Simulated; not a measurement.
**SnC5: what a guessed cell relaxes into**

Aim: relax a trial structure of SnC5 and see where it ends.

Method: DFT PBE, scalar-relativistic, plane waves, PAW.

2 further runs of the same task are left out: 1 that didn't finish, 1 set aside as unsound or not needed.

## (1) Starting point

Symmetry: I4/mmm, No. 139, tetragonal system. Conventional cell: a = 6.096 Å, b = 6.096 Å, c = 5.444 Å, α = 90.00°, β = 90.00°, γ = 90.00°. Around Sn (site symmetry 4/mmm) lie 10 C at 2.55 to 2.72 Å. Around C (site symmetry 2/m) lie 2 Sn at 2.55 Å and 2 C at 2.55 Å. Around C (site symmetry 4/mmm) lie 8 C at 2.55 Å and 2 Sn at 2.72 Å.

As a file:

```
CELL_PARAMETERS angstrom
-3.04804 3.04804 2.72221
3.04804 -3.04804 2.72221
3.04804 3.04804 -2.72221
ATOMIC_POSITIONS crystal
Sn 0.50000 0.50000 0.00000
C 0.50000 0.50000 0.50000
C 0.00000 0.00000 0.50000
C 0.50000 0.00000 0.00000
C 0.00000 0.50000 0.00000
C 0.00000 0.00000 0.00000
```

The cell is invented: random cell by space group and Wyckoff sites (I4/mmm, No. 139). Lengths come from tabulated atomic sizes and are only a guess.

## (2) Probe: one point on a coarse mesh

The input, input.yaml:

```yaml
crystal:
  lattice:
    - [-3.04804498, 3.04804498, 2.72221442]
    - [3.04804498, -3.04804498, 2.72221442]
    - [3.04804498, 3.04804498, -2.72221442]
  atoms:
    - { symbol: Sn, position: [0.5, 0.5, 0.0] }
    - { symbol: C, position: [0.5, 0.5, 0.5] }
    - { symbol: C, position: [0.0, 0.0, 0.5] }
    - { symbol: C, position: [0.5, 0.0, 0.0] }
    - { symbol: C, position: [0.0, 0.5, 0.0] }
    - { symbol: C, position: [0.0, 0.0, 0.0] }
basis:
  ecutwfc: 420
kpoints:
  mp_grid: { grid: [4, 4, 4] }
hamiltonian:
  xc: pbe
scf:
  occupations: { method: gaussian, width: 0.1 }
  lower_state_search: "off"
output:
  forces: true
  stress: true
  eigenvalues: true
```

On the command line:

```bash
$ dft run input.yaml --threads 1 --pin off --max-ram 2560MiB --backend cpu --events-out ev --progress --plain --runs-dir out
```

Output (excerpt; [...] marks lines left out):

```text
Warning: RAYON_NUM_THREADS=1 ignored (pool sized by the plan → 1); use --threads N
[...]
Pseudopotentials: kind: paw
Pseudopotential: Sn, paw, valence charge 14, recommended cutoff 420 eV (normal), Sn.paw
Pseudopotential: C, paw, valence charge 4, recommended cutoff 420 eV (normal), C.paw
Functional definition: PBE
[...]
Crystal: 6 atoms, lattice volume = 101.164 Å³
Basis set: ecut = 420 eV, 1993 PW (Γ), exchange–correlation on 72×72×72 points (8 copies of the dense FFT grid, shifted against one another)
Bands: 23, of which v1, the nominal top of the filled ones, is band 17 counted from 1 (16 counted from 0)
Symmetry: 16 space group operations
Space group: I4/mmm (ITA 139), of the structure as read, at distance tolerance 4.7e-5 Å
[...]
Free energy (F): -7252.866349 eV
[...]
E sigma→0 (E₀):  -7252.854624 eV
Entropy (-TS):   -0.023449 eV (-3.908 meV/atom)
Fermi energy:    4.056237 eV
[...]
--- Forces (eV/Å), atoms counted from 1 ---
  atom   1  Sn     0.00000000    -0.00000000     0.00000000
  atom   2  C      0.00000000    -0.00000000     0.00000000
  atom   3  C      0.00000000    -0.00000000    -0.00000000
  atom   4  C      0.00000000    -0.00000000    -0.00000000
  atom   5  C      0.00000000    -0.00000000     0.00000000
  atom   6  C     -0.00000000     0.00000000    -0.00000000
[...]
--- Stress (GPa, compression-positive) ---
      -17.745926      -0.000000       0.000000
       -0.000000     -17.745926      -0.000000
        0.000000      -0.000000     -16.524021
  P = ⅓ Tr σ = -17.3386 GPa (-173.386 kbar)
--- Band table (eV; the first three rows and the last of 13) ---
[... band rows left out ...]
[...]
```

It took 3.5 s on 1 thread of Arm Neoverse N1, shared host; peak memory 0.34 GiB.

The probe gives pressure -17.3 GPa, largest force 0.00 eV/Å, gap on this mesh none (metal). A guess like this is first relaxed loosely on the coarse mesh.

(Continued in part 2 of 3.)
